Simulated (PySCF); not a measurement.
# CBr₂F₂: NMR shieldings, spin-spin couplings, relativistic core levels

What do calculations give for the NMR shieldings, spin-spin couplings, relativistic core levels of CBr₂F₂ (`FC(F)(Br)Br`)?

Programs: PySCF 2.14.0, with routines of our own; each step states its level. All values are computed. Atoms count from 0.

### Step 1. The starting structure

5 atoms, charge 0, multiplicity 1; geometry from: GFN2-xTB.

### Step 2. Geometry optimisation at PBE0-D3(BJ)/def2-SVP

What the job is given:

```
{"job": {"xc": "PBE0", "basis": "def2-SVP", "d3": "d3bj", "grid": 1, "maxiter": 30, "shake": 0.01, "kind": "geom"}, "charge": 0, "multiplicity": 1}
F      0.020330    -0.956990    -1.046400
C     -0.006550    -0.133330    -0.002400
F     -0.053510    -0.876850     1.082120
Br     1.661210     0.938920    -0.005290
Br    -1.587910     0.994280    -0.065920
```

Started as:

```bash
> OMP_NUM_THREADS=1 python heavy_run.py task.json out
```

This one command runs all jobs of the session in turn.

Output:

```text
step   0  E = -5384.45603550  max force = 0.012783
step   1  E = -5384.45509336  max force = 0.025308
step   2  E = -5384.45664365  max force = 0.008306
step   3  E = -5384.45700003  max force = 0.002337
step   4  E = -5384.45700694  max force = 0.000768
step   5  E = -5384.45700804  max force = 0.000100
optimisation converged
```

Wall time 30 s (1 thread of Arm Neoverse V1, shared host); peak memory 0.42 GiB.

Along the way: (the energy doesn't fall at every step)

```
step  energy from step 0 (eV)  largest force component (eV/Å)
   0                   0.0000                          0.6573
   1                   0.0256                          1.3014
   2                  -0.0165                          0.4271
   3                  -0.0262                          0.1202
   4                  -0.0264                          0.0395
   5                  -0.0265                          0.0051
```

Distances of close pairs at the start and the end, largest changes first:

```
  bond  before (Å)  after (Å)  change (Å)
C1–Br3       1.983      1.936      -0.047
 F0–C1       1.330      1.320      -0.010
C1–Br4       1.943      1.935      -0.008
 C1–F2       1.316      1.320      +0.004
```

The final coordinates are the input of the step that follows.

```
                         at the end point                value
  point group (found at 0.08 Å tolerance)                  C2v
rotational constants (GHz, main isotopes)  3.242, 1.131, 0.980
                        dipole moment (D)                 0.40
```

### Step 3. NMR shieldings: PBE0/pcJ-2 Br:dyall-v3z (triple-zeta basis), spin–orbit

What the job is given:

```
{"job": {"kind": "hnmr", "xc": "PBE0", "basis": {"default": "pcJ-2", "Br": "dyall-v3z"}, "rel": "so"}, "charge": 0, "multiplicity": 1}
F     -1.329777     0.203331    -0.359855
C     -0.097139    -0.003056     0.065516
F     -0.126288    -0.148667     1.377210
Br     0.593838    -1.621684    -0.740252
Br     0.996859     1.529610    -0.380830
```

Method: PBE0/pcJ-2 Br:dyall-v3z GIAO NMR shielding, X2C with spin-orbit coupling, screened-nuclear two-electron part, Gaussian nuclei, gas phase.

Output:

```text
spin-free SCF
coarse grid: 30448 points
cycle   1  E = -5449.8231178351  dE =  6.598e-01  |g| = 8.978e-01  |ddm| = 1.715e+00
cycle   2  E = -5449.5134388165  dE =  3.097e-01  |g| = 1.612e+00  |ddm| = 1.001e+00
cycle   3  E = -5449.9636780811  dE = -4.502e-01  |g| = 9.558e-02  |ddm| = 6.799e-01
cycle   4  E = -5449.9639032239  dE = -2.251e-04  |g| = 7.873e-02  |ddm| = 8.434e-02
cycle   5  E = -5449.9649448935  dE = -1.042e-03  |g| = 1.351e-02  |ddm| = 4.828e-02
cycle   6  E = -5449.9649771124  dE = -3.222e-05  |g| = 1.211e-03  |ddm| = 8.208e-03
cycle   7  E = -5449.9649773928  dE = -2.804e-07  |g| = 3.567e-04  |ddm| = 1.188e-03
final grid: 60568 points
cycle   8  E = -5449.9648847916  dE = -1.340e-06  |g| = 6.232e-03  |ddm| = 8.585e-04
cycle   9  E = -5449.9648847950  dE = -3.486e-09  |g| = 2.964e-04  |ddm| = 4.308e-04
cycle  10  E = -5449.9648847951  dE = -5.912e-11  |g| = 3.096e-04  |ddm| = 3.892e-04
cycle  11  E = -5449.9648848107  dE = -1.557e-08  |g| = 5.849e-05  |ddm| = 1.937e-04
cycle  12  E = -5449.9648848114  dE = -7.167e-10  |g| = 4.620e-06  |ddm| = 3.367e-05
converged SCF energy = -5449.9648848114
two-component SCF
cycle   1  E = -5449.8293912253  dE = -5.450e+03  |FDS-SDF| = 3.717e+01
cycle   2  E = -5450.1237893895  dE = -2.944e-01  |FDS-SDF| = 1.370e-01
cycle   3  E = -5450.1240956230  dE = -3.062e-04  |FDS-SDF| = 6.399e-03
cycle   4  E = -5450.1241269105  dE = -3.129e-05  |FDS-SDF| = 3.035e-03
cycle   5  E = -5450.1241320098  dE = -5.099e-06  |FDS-SDF| = 1.760e-03
cycle   6  E = -5450.1241342003  dE = -2.190e-06  |FDS-SDF| = 3.435e-04
cycle   7  E = -5450.1241342710  dE = -7.076e-08  |FDS-SDF| = 2.413e-04
cycle   8  E = -5450.1241342860  dE = -1.494e-08  |FDS-SDF| = 2.783e-05
converged, E = -5450.1241342860

Field gradients (au) and densities at the nuclei (bohr^-3)
atom        Vxx        Vyy        Vzz        centre      nuclear mean
  0 F     -1.4325    -1.4522     2.8847        452.840        452.818
  1 C     -0.0362    -0.0876     0.1238        126.580        126.576
  2 F     -1.4326    -1.4518     2.8844        452.840        452.818
  3 Br    -4.3611    -4.4125     8.7736      44134.744      43495.215
  4 Br    -4.3604    -4.4112     8.7715      44134.743      43495.214
without picture change
  3 Br                           9.0892                     78480.207
  4 Br                           9.0871                     78480.205

Core orbital energies (eV)
atom   shell        mean    spread
  3 Br 1s       -13365.620   0.000
  3 Br 2s        -1754.902   0.000
  3 Br 3s         -247.896   0.000
  3 Br 4s          -23.077   0.000
  3 Br 2p1/2     -1578.563   0.000
  3 Br 2p3/2     -1531.151   0.073
  3 Br 3p1/2      -186.192   0.000
  3 Br 3p3/2      -179.240   0.224
  3 Br 3d3/2       -72.265   0.253
  3 Br 3d5/2       -71.172   0.341
  4 Br 1s       -13365.620   0.000
  4 Br 2s        -1754.903   0.000
  4 Br 3s         -247.896   0.000
  4 Br 4s          -23.078   0.000
  4 Br 2p1/2     -1578.563   0.000
  4 Br 2p3/2     -1531.151   0.073
  4 Br 3p1/2      -186.192   0.000
  4 Br 3p3/2      -179.240   0.224
  4 Br 3d3/2       -72.265   0.253
  4 Br 3d5/2       -71.172   0.341

Shielding tensors (ppm)
atom      isotropic    diamagn.    paramagn.     s11        s22        s33       span
  0 F       170.15      466.80     -296.65     138.47     140.61     231.39      92.92
  1 C        89.51      235.16     -145.65      60.41      83.43     124.67      64.26
  2 F       170.09      466.81     -296.72     138.47     140.62     231.18      92.71
  3 Br     1712.84     2982.63    -1269.79     917.63    1106.32    3114.58    2196.96
  4 Br     1713.51     2982.65    -1269.14     918.72    1107.37    3114.44    2195.73
```

Wall time 7.3 min (1 thread of Arm Neoverse V1, shared host); peak memory 2.2 GiB.

From this job:

```
                       quantity       value
energy from spin-orbit coupling  -0.1592 Eh
```

Orbitals, density, ELF and potential are computed afterwards from the orbital file.

Frontier orbitals at PBE0/dyall-v3z+pcJ-2, with the share of their density that lies nearest to each atom:

```
orbital  energy (eV)                            lies on
   HOMO        -8.51           Br3, Br4 about 49 % each
   LUMO        -1.75  Br3, Br4 about 32 % each; C1 30 %
```

ELF in a plane through or near 3 of the atoms.

Ten even steps from '0' (0.00) to '9' (0.89):
```
0000000000000000000000000000
0000000112100000012110000000
0000001345531001355431000000
0000024689873003788864200000
0000136899995105999986310000
0001267545796116985457621000
0002475265376216735635742000
0013684568356446536554863100
0014796265278888725536974100
0014799966799238976689974100
0013699986675455767899963100
0001367632123333212366631000
0000133200001221000023310000
0000000000000000000000000000
0000000000000000000000000000
0000000000000000000000000000
0000000000000000000000000000
0000000000000000000000000000
0000000000000000000000000000
0000000000000000000000000000
```
The map spans 8.4 Å across and 7.1 Å up, centred on the molecule. Atoms in the plane (x, y in Å): C1 (0.0, -0.1), Br3 (-1.6, 1.0), Br4 (1.6, 1.0).

On the surface of density 0.002 e/bohr³ the electrostatic potential runs from -0.11 V near F2 to 1.27 V near Br4.

### Step 4. Spin-spin couplings: PBE0/pcJ-2 Br:dyall-v3z (triple-zeta basis), spin–orbit

What the job is given:

```
{"job": {"kind": "hj", "xc": "PBE0", "basis": {"default": "pcJ-2", "Br": "dyall-v3z"}, "rel": "so", "atoms": [3]}, "charge": 0, "multiplicity": 1}
F     -1.329777     0.203331    -0.359855
C     -0.097139    -0.003056     0.065516
F     -0.126288    -0.148667     1.377210
Br     0.593838    -1.621684    -0.740252
Br     0.996859     1.529610    -0.380830
```

With the program's defaults for keys left out, this is: PBE0/pcJ-2 Br:dyall-v3z indirect spin-spin coupling, X2C with spin-orbit coupling, screened-nuclear two-electron part, Gaussian nuclei, gas phase.

Output:

```text
spin-free SCF
coarse grid: 30448 points
cycle   1  E = -5449.8231178351  dE =  6.598e-01  |g| = 8.978e-01  |ddm| = 1.715e+00
cycle   2  E = -5449.5134388165  dE =  3.097e-01  |g| = 1.612e+00  |ddm| = 1.001e+00
cycle   3  E = -5449.9636780811  dE = -4.502e-01  |g| = 9.558e-02  |ddm| = 6.799e-01
cycle   4  E = -5449.9639032239  dE = -2.251e-04  |g| = 7.873e-02  |ddm| = 8.434e-02
cycle   5  E = -5449.9649448935  dE = -1.042e-03  |g| = 1.351e-02  |ddm| = 4.828e-02
cycle   6  E = -5449.9649771124  dE = -3.222e-05  |g| = 1.211e-03  |ddm| = 8.208e-03
cycle   7  E = -5449.9649773928  dE = -2.804e-07  |g| = 3.567e-04  |ddm| = 1.188e-03
final grid: 60568 points
cycle   8  E = -5449.9648847916  dE = -1.340e-06  |g| = 6.232e-03  |ddm| = 8.585e-04
cycle   9  E = -5449.9648847950  dE = -3.486e-09  |g| = 2.964e-04  |ddm| = 4.308e-04
cycle  10  E = -5449.9648847951  dE = -5.912e-11  |g| = 3.096e-04  |ddm| = 3.892e-04
cycle  11  E = -5449.9648848107  dE = -1.557e-08  |g| = 5.849e-05  |ddm| = 1.937e-04
cycle  12  E = -5449.9648848114  dE = -7.167e-10  |g| = 4.620e-06  |ddm| = 3.367e-05
converged SCF energy = -5449.9648848114
two-component SCF
cycle   1  E = -5449.8293912253  dE = -5.450e+03  |FDS-SDF| = 3.717e+01
cycle   2  E = -5450.1237893895  dE = -2.944e-01  |FDS-SDF| = 1.370e-01
cycle   3  E = -5450.1240956230  dE = -3.062e-04  |FDS-SDF| = 6.399e-03
cycle   4  E = -5450.1241269105  dE = -3.129e-05  |FDS-SDF| = 3.035e-03
cycle   5  E = -5450.1241320098  dE = -5.099e-06  |FDS-SDF| = 1.760e-03
cycle   6  E = -5450.1241342003  dE = -2.190e-06  |FDS-SDF| = 3.435e-04
cycle   7  E = -5450.1241342710  dE = -7.076e-08  |FDS-SDF| = 2.413e-04
cycle   8  E = -5450.1241342860  dE = -1.494e-08  |FDS-SDF| = 2.783e-05
converged, E = -5450.1241342860

Indirect spin-spin couplings
  i        j     bonds      J/Hz   K/1e19 T2/J   anisotropy/Hz
  3  79Br   0  19F    2      -52.89      -18.61       416.6
  3  79Br   1  13C    1     -257.31     -338.78       246.3
  3  79Br   2  19F    2      -52.80      -18.57       417.1
  3  79Br   4  79Br   2     -127.45     -167.87       469.1
```

It took 6.1 min on 1 thread of Arm Neoverse V1, shared host; peak memory 1.7 GiB.

In short:

```
                       quantity       value
energy from spin-orbit coupling  -0.1592 Eh
```

### Step 5. Relativistic core levels: PBE0/pcJ-2 Br:dyall-v3z (triple-zeta basis), spin–orbit

What the job is given:

```
{"job": {"kind": "hxps", "xc": "PBE0", "basis": {"default": "pcJ-2", "Br": "dyall-v3z"}, "rel": "so", "holes": [[3, "3d"]]}, "charge": 0, "multiplicity": 1}
F     -1.329777     0.203331    -0.359855
C     -0.097139    -0.003056     0.065516
F     -0.126288    -0.148667     1.377210
Br     0.593838    -1.621684    -0.740252
Br     0.996859     1.529610    -0.380830
```

Level: PBE0/pcJ-2 Br:dyall-v3z core ionisation, delta-SCF with one localised hole, X2C with spin-orbit coupling, screened-nuclear two-electron part, Gaussian nuclei, gas phase.

Output:

```text
spin-free SCF
coarse grid: 30448 points
cycle   1  E = -5449.8231178351  dE =  6.598e-01  |g| = 8.978e-01  |ddm| = 1.715e+00
cycle   2  E = -5449.5134388165  dE =  3.097e-01  |g| = 1.612e+00  |ddm| = 1.001e+00
cycle   3  E = -5449.9636780811  dE = -4.502e-01  |g| = 9.558e-02  |ddm| = 6.799e-01
cycle   4  E = -5449.9639032239  dE = -2.251e-04  |g| = 7.873e-02  |ddm| = 8.434e-02
cycle   5  E = -5449.9649448935  dE = -1.042e-03  |g| = 1.351e-02  |ddm| = 4.828e-02
cycle   6  E = -5449.9649771124  dE = -3.222e-05  |g| = 1.211e-03  |ddm| = 8.208e-03
cycle   7  E = -5449.9649773928  dE = -2.804e-07  |g| = 3.567e-04  |ddm| = 1.188e-03
final grid: 60568 points
cycle   8  E = -5449.9648847916  dE = -1.340e-06  |g| = 6.232e-03  |ddm| = 8.585e-04
cycle   9  E = -5449.9648847950  dE = -3.486e-09  |g| = 2.964e-04  |ddm| = 4.308e-04
cycle  10  E = -5449.9648847951  dE = -5.912e-11  |g| = 3.096e-04  |ddm| = 3.892e-04
cycle  11  E = -5449.9648848107  dE = -1.557e-08  |g| = 5.849e-05  |ddm| = 1.937e-04
cycle  12  E = -5449.9648848114  dE = -7.167e-10  |g| = 4.620e-06  |ddm| = 3.367e-05
converged SCF energy = -5449.9648848114
two-component SCF
cycle   1  E = -5449.8293912253  dE = -5.450e+03  |FDS-SDF| = 3.717e+01
cycle   2  E = -5450.1237893895  dE = -2.944e-01  |FDS-SDF| = 1.370e-01
cycle   3  E = -5450.1240956230  dE = -3.062e-04  |FDS-SDF| = 6.399e-03
cycle   4  E = -5450.1241269105  dE = -3.129e-05  |FDS-SDF| = 3.035e-03
cycle   5  E = -5450.1241320098  dE = -5.099e-06  |FDS-SDF| = 1.760e-03
cycle   6  E = -5450.1241342003  dE = -2.190e-06  |FDS-SDF| = 3.435e-04
cycle   7  E = -5450.1241342710  dE = -7.076e-08  |FDS-SDF| = 2.413e-04
cycle   8  E = -5450.1241342860  dE = -1.494e-08  |FDS-SDF| = 2.783e-05
converged, E = -5450.1241342860

Field gradients (au) and densities at the nuclei (bohr^-3)
atom        Vxx        Vyy        Vzz        centre      nuclear mean
  0 F     -1.4325    -1.4522     2.8847        452.840        452.818
  1 C     -0.0362    -0.0876     0.1238        126.580        126.576
  2 F     -1.4326    -1.4518     2.8844        452.840        452.818
  3 Br    -4.3611    -4.4125     8.7736      44134.744      43495.215
  4 Br    -4.3604    -4.4112     8.7715      44134.743      43495.214
without picture change
  3 Br                           9.0892                     78480.207
  4 Br                           9.0871                     78480.205

Core orbital energies (eV)
atom   shell        mean    spread
  3 Br 1s       -13365.620   0.000
  3 Br 2s        -1754.902   0.000
  3 Br 3s         -247.896   0.000
  3 Br 4s          -23.077   0.000
  3 Br 2p1/2     -1578.563   0.000
  3 Br 2p3/2     -1531.151   0.073
  3 Br 3p1/2      -186.192   0.000
  3 Br 3p3/2      -179.240   0.224
  3 Br 3d3/2       -72.265   0.253
  3 Br 3d5/2       -71.172   0.341
  4 Br 1s       -13365.620   0.000
  4 Br 2s        -1754.903   0.000
  4 Br 3s         -247.896   0.000
  4 Br 4s          -23.078   0.000
  4 Br 2p1/2     -1578.563   0.000
  4 Br 2p3/2     -1531.151   0.073
  4 Br 3p1/2      -186.192   0.000
  4 Br 3p3/2      -179.240   0.224
  4 Br 3d3/2       -72.265   0.253
  4 Br 3d5/2       -71.172   0.341

hole in 3d5/2 of atom 3
cycle   1  E = -5446.9362885019  dE = -5.447e+03  |FDS-SDF| = 2.207e+00
cycle   2  E = -5447.0363315730  dE = -1.000e-01  |FDS-SDF| = 2.230e+00
cycle   3  E = -5447.3032899412  dE = -2.670e-01  |FDS-SDF| = 1.691e-01
cycle   4  E = -5447.3048566054  dE = -1.567e-03  |FDS-SDF| = 1.125e-01
cycle   5  E = -5447.3064984264  dE = -1.642e-03  |FDS-SDF| = 1.495e-02
cycle   6  E = -5447.3065365326  dE = -3.811e-05  |FDS-SDF| = 6.069e-03
cycle   7  E = -5447.3065468703  dE = -1.034e-05  |FDS-SDF| = 2.150e-03
cycle   8  E = -5447.3065712043  dE = -2.433e-05  |FDS-SDF| = 4.179e-03
cycle   9  E = -5447.3065431066  dE =  2.810e-05  |FDS-SDF| = 1.633e-03
cycle  10  E = -5447.3065427101  dE =  3.964e-07  |FDS-SDF| = 1.030e-03
cycle  11  E = -5447.3065428563  dE = -1.461e-07  |FDS-SDF| = 1.073e-03
cycle  12  E = -5447.3065421462  dE =  7.100e-07  |FDS-SDF| = 8.186e-04
cycle  13  E = -5447.3065427250  dE = -5.788e-07  |FDS-SDF| = 9.470e-04
cycle  14  E = -5447.3065414001  dE =  1.325e-06  |FDS-SDF| = 5.900e-04
cycle  15  E = -5447.3065417115  dE = -3.114e-07  |FDS-SDF| = 6.597e-04
cycle  16  E = -5447.3065411634  dE =  5.481e-07  |FDS-SDF| = 4.250e-04
cycle  17  E = -5447.3065409814  dE =  1.820e-07  |FDS-SDF| = 1.443e-04
cycle  18  E = -5447.3065410109  dE = -2.954e-08  |FDS-SDF| = 1.757e-04
converged, E = -5447.3065410109

Core binding energies (eV)
atom   line    delta-SCF   -orbital   splitting
  3 Br 3d5/2      76.655      71.17     1.093
```

Wall time 6.3 min (1 thread of Arm Neoverse V1, shared host); peak memory 2 GiB.

From this job:

```
                       quantity       value
energy from spin-orbit coupling  -0.1592 Eh
```

### Step 6. What came out

| quantity | value |
| --- | --- |
| point group | C2v |
| rotational constants (main isotopes) | 3.24, 1.13, 0.98 GHz |
| energy from spin-orbit coupling (step 3, PBE0/pcJ-2 Br:dyall-v3z (triple-zeta basis), spin–orbit) | -0.1592 Eh |
| shieldings (step 3, PBE0/pcJ-2 Br:dyall-v3z (triple-zeta basis), spin–orbit) | F0 170.2, C1 89.5, F2 170.1, Br3 1712.8, Br4 1713.5 ppm |
| surface potential, least and greatest | -0.11 V and 1.27 V |
| energy from spin-orbit coupling (step 4, PBE0/pcJ-2 Br:dyall-v3z (triple-zeta basis), spin–orbit) | -0.1592 Eh |
| largest reduced coupling (step 4, PBE0/pcJ-2 Br:dyall-v3z (triple-zeta basis), spin–orbit) | Br3–C1: J = -257.3 Hz, K = -339·10¹⁹ T²/J |
| Br3 3d5/2 binding energy (step 5, PBE0/pcJ-2 Br:dyall-v3z (triple-zeta basis), spin–orbit) | 76.7 eV, 3d3/2 77.7 eV |
| energy from spin-orbit coupling (step 5, PBE0/pcJ-2 Br:dyall-v3z (triple-zeta basis), spin–orbit) | -0.1592 Eh |

Relaxing lowered the energy by 0.026 eV in 5 steps; the close pair that moved most is C1–Br3, from 1.983 to 1.936 Å. At PBE0/dyall-v3z+pcJ-2, counted by nearest atom on the grid, the HOMO lies on Br3, Br4 about 49 % each, the LUMO on Br3, Br4 about 32 % each; C1 30 %.
